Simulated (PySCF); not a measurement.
# C₅H₈Si: core binding energies at several levels of theory, part 2 of 4

PySCF 2.14.0. Atoms count from 0.

**5. X-ray photoelectron lines: PBE0, X2C**

What the job is given:

```
{"job": {"kind": "xps", "xc": "PBE0"}, "charge": 0, "multiplicity": 1}
C      3.002782    -0.593585     0.653275
C      1.804313    -0.564860     0.823948
C      0.359755    -0.516950     1.013106
C     -0.323838     0.560025     0.187473
C     -1.846870     0.472563     0.006361
Si    -0.872771     0.275281    -1.572676
H      4.066118    -0.618348     0.503980
H     -0.065177    -1.506520     0.766367
H      0.141017    -0.360700     2.085944
H      0.047981     1.568256     0.409907
H     -2.330715    -0.418248     0.425119
H     -2.425391     1.384604     0.188460
H     -0.740648    -1.088935    -2.142066
H     -0.820867     1.391702    -2.547975
```

With the program's defaults for keys left out, this is: delta-SCF UKS PBE0, pcX-2 on the ionised atom, pcseg-1 elsewhere, spin-free X2C.

The log of the run:

```text
ground state, core basis on atom 0 (C), 159 functions
  cycle   1  E = -484.90346428  |g| = 4.13e-01
  cycle   2  E = -484.88715505  |g| = 4.70e-01
  cycle   3  E = -484.94865446  |g| = 7.94e-02
  cycle   4  E = -484.95025666  |g| = 2.50e-02
  cycle   5  E = -484.95041456  |g| = 6.03e-03
  cycle   6  E = -484.95041950  |g| = 4.46e-03
  cycle   7  E = -484.95042345  |g| = 6.06e-04
  cycle   8  E = -484.95042410  |g| = 1.10e-04
  E(ground) = -484.95014345 Eh
hole in C 1s of atom 0
  cycle   1  E = -473.73917218  |g| = 1.51e+00
  cycle   2  E = -471.73073194  |g| = 2.13e+00
  cycle   3  E = -474.06639351  |g| = 6.23e-01
  cycle   4  E = -474.24554174  |g| = 3.46e-01
  cycle   5  E = -474.29481270  |g| = 1.58e-01
  cycle   6  E = -474.30528100  |g| = 3.87e-02
  cycle   7  E = -474.30607750  |g| = 1.49e-02
  cycle   8  E = -474.30623376  |g| = 5.29e-03
  cycle   9  E = -474.30628752  |g| = 3.07e-03
  cycle  10  E = -474.30632142  |g| = 1.96e-03
  cycle  11  E = -474.30632746  |g| = 7.15e-04
  cycle  12  E = -474.30632847  |g| = 1.47e-04
  E(ion) = -474.30599163 Eh   <S^2> = 0.7928   hole on atom = 1.000   binding energy = 289.642 eV
ground state, core basis on atom 1 (C), 159 functions
  cycle   1  E = -484.95128032  |g| = 6.18e-02
  cycle   2  E = -484.95082139  |g| = 4.85e-02
  cycle   3  E = -484.95090278  |g| = 4.49e-02
  cycle   4  E = -484.95140526  |g| = 2.23e-03
  cycle   5  E = -484.95140707  |g| = 3.26e-04
  E(ground) = -484.95113990 Eh
hole in C 1s of atom 1
  cycle   1  E = -473.72848854  |g| = 1.52e+00
  cycle   2  E = -471.99270622  |g| = 2.14e+00
  cycle   3  E = -474.09897026  |g| = 5.49e-01
  cycle   4  E = -474.22174347  |g| = 3.60e-01
  cycle   5  E = -474.27671561  |g| = 1.37e-01
  cycle   6  E = -474.28529561  |g| = 5.30e-02
  cycle   7  E = -474.28679471  |g| = 1.00e-02
  cycle   8  E = -474.28694832  |g| = 6.04e-03
  cycle   9  E = -474.28706640  |g| = 3.99e-03
  cycle  10  E = -474.28713221  |g| = 2.18e-03
  cycle  11  E = -474.28714113  |g| = 6.45e-04
  cycle  12  E = -474.28714187  |g| = 2.21e-04
  E(ion) = -474.28682612 Eh   <S^2> = 0.8097   hole on atom = 1.000   binding energy = 290.191 eV
ground state, core basis on atom 2 (C), 159 functions
  cycle   1  E = -484.94690972  |g| = 5.86e-02
  cycle   2  E = -484.94689003  |g| = 1.74e-02
  cycle   3  E = -484.94687127  |g| = 1.93e-02
  cycle   4  E = -484.94695314  |g| = 5.41e-03
  cycle   5  E = -484.94696104  |g| = 4.62e-04
  E(ground) = -484.94670944 Eh
hole in C 1s of atom 2
  cycle   1  E = -473.69403144  |g| = 1.52e+00
  cycle   2  E = -473.09526605  |g| = 1.75e+00
  cycle   3  E = -474.12959919  |g| = 5.01e-01
  cycle   4  E = -474.17922099  |g| = 3.82e-01
  cycle   5  E = -474.25207068  |g| = 4.54e-02
  cycle   6  E = -474.25296594  |g| = 1.50e-02
  cycle   7  E = -474.25307767  |g| = 3.53e-03
  cycle   8  E = -474.25308770  |g| = 1.52e-03
  cycle   9  E = -474.25309097  |g| = 5.77e-04
  cycle  10  E = -474.25309121  |g| = 3.14e-04
  E(ion) = -474.25277259 Eh   <S^2> = 0.7630   hole on atom = 1.000   binding energy = 290.997 eV
ground state, core basis on atom 3 (C), 159 functions
  cycle   1  E = -484.94881798  |g| = 6.02e-02
  cycle   2  E = -484.94874757  |g| = 2.57e-02
  cycle   3  E = -484.94875710  |g| = 2.49e-02
  cycle   4  E = -484.94890940  |g| = 4.49e-03
  cycle   5  E = -484.94891339  |g| = 1.03e-03
  cycle   6  E = -484.94891381  |g| = 1.34e-04
  E(ground) = -484.94864352 Eh
hole in C 1s of atom 3
  cycle   1  E = -473.71516792  |g| = 1.53e+00
  cycle   2  E = -472.96315043  |g| = 1.89e+00
  cycle   3  E = -474.24216516  |g| = 3.48e-01
  cycle   4  E = -474.25177326  |g| = 3.03e-01
  cycle   5  E = -474.29797178  |g| = 5.94e-02
  cycle   6  E = -474.29963745  |g| = 1.03e-02
  cycle   7  E = -474.29969840  |g| = 2.78e-03
  cycle   8  E = -474.29970596  |g| = 1.25e-03
  cycle   9  E = -474.29970751  |g| = 6.32e-04
  cycle  10  E = -474.29970878  |g| = 2.18e-04
  E(ion) = -474.29936911 Eh   <S^2> = 0.7666   hole on atom = 1.000   binding energy = 289.782 eV
ground state, core basis on atom 4 (C), 159 functions
  cycle   1  E = -484.94797637  |g| = 5.94e-02
  cycle   2  E = -484.94793603  |g| = 2.12e-02
  cycle   3  E = -484.94794097  |g| = 2.05e-02
  cycle   4  E = -484.94804400  |g| = 2.39e-03
  cycle   5  E = -484.94804551  |g| = 4.53e-04
  E(ground) = -484.94793084 Eh
hole in C 1s of atom 4
  cycle   1  E = -473.72545183  |g| = 1.52e+00
  cycle   2  E = -473.16474689  |g| = 1.75e+00
  cycle   3  E = -474.27099338  |g| = 2.71e-01
  cycle   4  E = -474.30011462  |g| = 8.71e-02
  cycle   5  E = -474.30236193  |g| = 6.11e-02
  cycle   6  E = -474.30418577  |g| = 1.22e-02
  cycle   7  E = -474.30426561  |g| = 3.08e-03
  cycle   8  E = -474.30427328  |g| = 1.74e-03
  cycle   9  E = -474.30427613  |g| = 5.92e-04
  cycle  10  E = -474.30427654  |g| = 1.55e-04
  E(ion) = -474.30412549 Eh   <S^2> = 0.7656   hole on atom = 1.000   binding energy = 289.633 eV
ground state, core basis on atom 5 (Si), 170 functions
  cycle   1  E = -485.01402594  |g| = 2.08e-01
  cycle   2  E = -485.01406471  |g| = 2.73e-02
  cycle   3  E = -485.01402761  |g| = 2.46e-02
  cycle   4  E = -485.01415467  |g| = 6.40e-03
  cycle   5  E = -485.01416435  |g| = 1.31e-03
  cycle   6  E = -485.01416507  |g| = 3.60e-04
  E(ground) = -485.01404140 Eh
hole in Si 1s of atom 5
  cycle   1  E = -416.16238475  |g| = 4.39e+00
  cycle   2  E = -416.50764583  |g| = 1.93e+00
  cycle   3  E = -417.02039667  |g| = 6.24e-01
  cycle   4  E = -417.20589199  |g| = 2.66e-01
  cycle   5  E = -417.24390535  |g| = 8.80e-02
  cycle   6  E = -417.24810060  |g| = 1.33e-02
  cycle   7  E = -417.24816866  |g| = 5.99e-03
  cycle   8  E = -417.24818214  |g| = 2.87e-03
  cycle   9  E = -417.24818704  |g| = 7.06e-04
  cycle  10  E = -417.24818765  |g| = 2.53e-04
  E(ion) = -417.24807244 Eh   <S^2> = 0.7523   hole on atom = 1.000   binding energy = 1844.006 eV
hole in Si 2p of atom 5
  cycle   1  E = -480.77152707  |g| = 1.23e+00
  cycle   2  E = -480.76759486  |g| = 9.69e-01
  cycle   3  E = -481.07742517  |g| = 2.07e-01
  cycle   4  E = -481.10033984  |g| = 9.20e-02
  cycle   5  E = -481.10445846  |g| = 3.25e-02
  cycle   6  E = -481.10501221  |g| = 6.73e-03
  cycle   7  E = -481.10502993  |g| = 3.34e-03
  cycle   8  E = -481.10503611  |g| = 8.95e-04
  cycle   9  E = -481.10503656  |g| = 3.46e-04
  E(ion) = -481.10490300 Eh   <S^2> = 0.7526   hole on atom = 1.002   binding energy = 106.373 eV
  2p3/2 = 106.161 eV   2p1/2 = 106.776 eV
```

Run time: 70 s. Hardware: 1 thread of Arm Neoverse V1, shared host; peak memory 0.73 GiB.

The holes in one table. −ε is the ground-state orbital energy:

| hole | stands for | environment | ΔSCF (eV; 2p as the shell's mean) | −ε (eV) | ⟨S²⟩ |
| --- | --- | --- | --- | --- | --- |
| C1s on C0 | C0 | terminal alkyne carbon | 289.64 | 278.1 | 0.793 |
| C1s on C1 | C1 | alkyne carbon | 290.19 | 278.4 | 0.810 |
| C1s on C2 | C2 | propargylic sp3 CH2 | 291.00 | 279.2 | 0.763 |
| C1s on C3 | C3 | three-membered-ring carbon | 289.78 | 278.7 | 0.767 |
| C1s on C4 | C4 | three-membered-ring carbon | 289.63 | 278.4 | 0.766 |
| Si1s on Si5 | Si5 | silicon bonded to 2 C, 2 H, in a 3-membered ring | 1844.01 | 1806.5 | 0.752 |
| Si2p on Si5 | Si5 | silicon bonded to 2 C, 2 H, in a 3-membered ring | 106.37 | 99.5 | 0.753 |

With the spin-orbit splitting: Si5 2p3/2 106.16, 2p1/2 106.78 eV. The table gives each 2p level as the mean over the whole 2p shell (two parts 2p3/2, one part 2p1/2), which differs a little from the single hole in the log.

**6. X-ray photoelectron lines: PBE, X2C**

The job, as its differences from that of step 5:

```diff
@@ -1,2 +1,2 @@
-{"job": {"kind": "xps", "xc": "PBE0"}, "charge": 0, "multiplicity": 1}
+{"job": {"kind": "xps", "xc": "PBE"}, "charge": 0, "multiplicity": 1}
 C      3.002782    -0.593585     0.653275
```

Method: delta-SCF UKS PBE, pcX-2 on the ionised atom, pcseg-1 elsewhere, spin-free X2C.

The log of the run:

```text
ground state, core basis on atom 0 (C), 159 functions
  cycle   1  E = -484.80300691  |g| = 5.92e-01
  cycle   2  E = -484.58602657  |g| = 1.01e+00
  cycle   3  E = -484.89149251  |g| = 1.93e-01
  cycle   4  E = -484.90173113  |g| = 7.50e-02
  cycle   5  E = -484.90223074  |g| = 6.13e-02
  cycle   6  E = -484.90318128  |g| = 7.29e-03
  cycle   7  E = -484.90319577  |g| = 1.76e-03
  cycle   8  E = -484.90319871  |g| = 5.30e-04
  cycle   9  E = -484.90319767  |g| = 1.60e-04
  E(ground) = -484.90280601 Eh
hole in C 1s of atom 0
  cycle   1  E = -473.70627125  |g| = 1.52e+00
  cycle   2  E = -468.87935906  |g| = 2.78e+00
  cycle   3  E = -473.54394591  |g| = 1.11e+00
  cycle   4  E = -474.00472174  |g| = 7.39e-01
  cycle   5  E = -474.20699065  |g| = 3.74e-01
  cycle   6  E = -474.26141591  |g| = 1.44e-01
  cycle   7  E = -474.27359234  |g| = 3.55e-02
  cycle   8  E = -474.27433765  |g| = 1.03e-02
  cycle   9  E = -474.27440444  |g| = 3.59e-03
  cycle  10  E = -474.27441151  |g| = 2.11e-03
  cycle  11  E = -474.27441512  |g| = 6.12e-04
  cycle  12  E = -474.27441629  |g| = 2.89e-04
  E(ion) = -474.27395370 Eh   <S^2> = 0.7766   hole on atom = 1.000   binding energy = 289.226 eV
ground state, core basis on atom 1 (C), 159 functions
  cycle   1  E = -484.90371390  |g| = 7.71e-02
  cycle   2  E = -484.90196317  |g| = 8.77e-02
  cycle   3  E = -484.90205379  |g| = 8.51e-02
  cycle   4  E = -484.90389247  |g| = 9.27e-03
  cycle   5  E = -484.90391714  |g| = 1.44e-03
  cycle   6  E = -484.90391784  |g| = 2.95e-04
  E(ground) = -484.90354409 Eh
hole in C 1s of atom 1
  cycle   1  E = -473.69607050  |g| = 1.53e+00
  cycle   2  E = -467.65699409  |g| = 2.96e+00
  cycle   3  E = -473.08000260  |g| = 1.19e+00
  cycle   4  E = -474.11649950  |g| = 5.57e-01
  cycle   5  E = -474.14336435  |g| = 4.76e-01
  cycle   6  E = -474.24047194  |g| = 1.53e-01
  cycle   7  E = -474.25497766  |g| = 2.93e-02
  cycle   8  E = -474.25543910  |g| = 1.39e-02
  cycle   9  E = -474.25554681  |g| = 4.07e-03
  cycle  10  E = -474.25555785  |g| = 1.50e-03
  cycle  11  E = -474.25556032  |g| = 8.84e-04
  cycle  12  E = -474.25556124  |g| = 5.71e-04
  cycle  13  E = -474.25556120  |g| = 2.44e-04
  E(ion) = -474.25512821 Eh   <S^2> = 0.7832   hole on atom = 1.000   binding energy = 289.758 eV
ground state, core basis on atom 2 (C), 159 functions
  cycle   1  E = -484.89945724  |g| = 7.29e-02
  cycle   2  E = -484.89934741  |g| = 2.68e-02
  cycle   3  E = -484.89914356  |g| = 3.89e-02
  cycle   4  E = -484.89946827  |g| = 1.44e-02
  cycle   5  E = -484.89952112  |g| = 1.74e-03
  cycle   6  E = -484.89952241  |g| = 2.63e-04
  E(ground) = -484.89916614 Eh
hole in C 1s of atom 2
  cycle   1  E = -473.65920280  |g| = 1.53e+00
  cycle   2  E = -472.11901880  |g| = 2.31e+00
  cycle   3  E = -473.88901808  |g| = 7.95e-01
  cycle   4  E = -473.97297928  |g| = 6.77e-01
  cycle   5  E = -474.21234968  |g| = 1.24e-01
  cycle   6  E = -474.21839430  |g| = 5.75e-02
  cycle   7  E = -474.21997252  |g| = 1.14e-02
  cycle   8  E = -474.22003651  |g| = 3.25e-03
  cycle   9  E = -474.22004286  |g| = 1.05e-03
  cycle  10  E = -474.22004278  |g| = 5.00e-04
  cycle  11  E = -474.22004292  |g| = 1.61e-04
  E(ion) = -474.21960207 Eh   <S^2> = 0.7605   hole on atom = 1.000   binding energy = 290.606 eV
ground state, core basis on atom 3 (C), 159 functions
  cycle   1  E = -484.90094636  |g| = 7.41e-02
  cycle   2  E = -484.90065785  |g| = 3.93e-02
  cycle   3  E = -484.90039182  |g| = 5.01e-02
  cycle   4  E = -484.90103256  |g| = 9.32e-03
  cycle   5  E = -484.90105230  |g| = 3.03e-03
  cycle   6  E = -484.90105633  |g| = 4.32e-04
  E(ground) = -484.90066692 Eh
hole in C 1s of atom 3
  cycle   1  E = -473.67897929  |g| = 1.54e+00
  cycle   2  E = -471.90368168  |g| = 2.45e+00
  cycle   3  E = -474.10180843  |g| = 5.62e-01
  cycle   4  E = -473.97960760  |g| = 7.10e-01
  cycle   5  E = -474.25192433  |g| = 1.54e-01
  cycle   6  E = -474.26329153  |g| = 3.88e-02
  cycle   7  E = -474.26401367  |g| = 1.03e-02
  cycle   8  E = -474.26405881  |g| = 3.37e-03
  cycle   9  E = -474.26406503  |g| = 1.01e-03
  cycle  10  E = -474.26406557  |g| = 4.03e-04
  E(ion) = -474.26359061 Eh   <S^2> = 0.7632   hole on atom = 1.000   binding energy = 289.450 eV
ground state, core basis on atom 4 (C), 159 functions
  cycle   1  E = -484.90041896  |g| = 7.33e-02
  cycle   2  E = -484.90026180  |g| = 3.11e-02
  cycle   3  E = -484.90010595  |g| = 3.97e-02
  cycle   4  E = -484.90049392  |g| = 4.20e-03
  cycle   5  E = -484.90049700  |g| = 1.64e-03
  cycle   6  E = -484.90049736  |g| = 2.00e-04
  E(ground) = -484.90032278 Eh
hole in C 1s of atom 4
  cycle   1  E = -473.68923011  |g| = 1.53e+00
  cycle   2  E = -468.60993120  |g| = 3.31e+00
  cycle   3  E = -474.02599806  |g| = 6.03e-01
  cycle   4  E = -474.14604905  |g| = 4.51e-01
  cycle   5  E = -474.22438591  |g| = 2.88e-01
  cycle   6  E = -474.26449846  |g| = 9.01e-02
  cycle   7  E = -474.26811907  |g| = 3.56e-02
  cycle   8  E = -474.26874239  |g| = 7.49e-03
  cycle   9  E = -474.26877583  |g| = 1.67e-03
  cycle  10  E = -474.26877847  |g| = 5.56e-04
  cycle  11  E = -474.26877733  |g| = 2.08e-04
  E(ion) = -474.26856131 Eh   <S^2> = 0.7625   hole on atom = 1.000   binding energy = 289.305 eV
ground state, core basis on atom 5 (Si), 170 functions
  cycle   1  E = -484.96736916  |g| = 2.67e-01
  cycle   2  E = -484.96739785  |g| = 4.19e-02
  cycle   3  E = -484.96727624  |g| = 3.86e-02
  cycle   4  E = -484.96752394  |g| = 1.41e-02
  cycle   5  E = -484.96758389  |g| = 2.48e-03
  cycle   6  E = -484.96758615  |g| = 6.65e-04
  cycle   7  E = -484.96758501  |g| = 3.78e-04
  E(ground) = -484.96741822 Eh
hole in Si 1s of atom 5
  cycle   1  E = -416.14887951  |g| = 4.42e+00
  cycle   2  E = -411.01681606  |g| = 3.19e+00
  cycle   3  E = -391.94179931  |g| = 4.35e+00
  cycle   4  E = -416.70555686  |g| = 8.46e-01
  cycle   5  E = -416.77841404  |g| = 8.66e-01
  cycle   6  E = -417.21568640  |g| = 2.22e-01
  cycle   7  E = -417.20696617  |g| = 2.62e-01
  cycle   8  E = -417.23995133  |g| = 7.42e-02
  cycle   9  E = -417.24299205  |g| = 1.11e-02
  cycle  10  E = -417.24305185  |g| = 3.86e-03
  cycle  11  E = -417.24305881  |g| = 1.33e-03
  cycle  12  E = -417.24305935  |g| = 3.78e-04
  E(ion) = -417.24290020 Eh   <S^2> = 0.7517   hole on atom = 1.000   binding energy = 1842.878 eV
hole in Si 2p of atom 5
  cycle   1  E = -480.73407474  |g| = 1.24e+00
  cycle   2  E = -476.29504041  |g| = 2.47e+00
  cycle   3  E = -478.71075462  |g| = 1.66e+00
  cycle   4  E = -481.00798865  |g| = 3.22e-01
  cycle   5  E = -480.94756886  |g| = 4.45e-01
  cycle   6  E = -481.06406306  |g| = 1.07e-01
  cycle   7  E = -481.06657011  |g| = 7.93e-02
  cycle   8  E = -481.06967581  |g| = 1.91e-02
  cycle   9  E = -481.06985145  |g| = 6.12e-03
  cycle  10  E = -481.06986977  |g| = 9.29e-04
  cycle  11  E = -481.06986921  |g| = 3.28e-04
  E(ion) = -481.06968266 Eh   <S^2> = 0.7516   hole on atom = 1.002   binding energy = 106.063 eV
  2p3/2 = 105.844 eV   2p1/2 = 106.467 eV
```

Run time: 38 s. Hardware: 1 thread of Arm Neoverse V1, shared host; peak memory 0.59 GiB.

The holes in one table. −ε is the ground-state orbital energy:

| hole | stands for | environment | ΔSCF (eV; 2p as the shell's mean) | −ε (eV) | ⟨S²⟩ |
| --- | --- | --- | --- | --- | --- |
| C1s on C0 | C0 | terminal alkyne carbon | 289.23 | 268.8 | 0.777 |
| C1s on C1 | C1 | alkyne carbon | 289.76 | 269.1 | 0.783 |
| C1s on C2 | C2 | propargylic sp3 CH2 | 290.61 | 270.0 | 0.761 |
| C1s on C3 | C3 | three-membered-ring carbon | 289.45 | 269.5 | 0.763 |
| C1s on C4 | C4 | three-membered-ring carbon | 289.30 | 269.2 | 0.762 |
| Si1s on Si5 | Si5 | silicon bonded to 2 C, 2 H, in a 3-membered ring | 1842.88 | 1783.3 | 0.752 |
| Si2p on Si5 | Si5 | silicon bonded to 2 C, 2 H, in a 3-membered ring | 106.05 | 94.0 | 0.752 |

With the spin-orbit splitting: Si5 2p3/2 105.84, 2p1/2 106.47 eV. The table gives each 2p level as the mean over the whole 2p shell (two parts 2p3/2, one part 2p1/2), which differs a little from the single hole in the log.

[end of part 2 of 4]
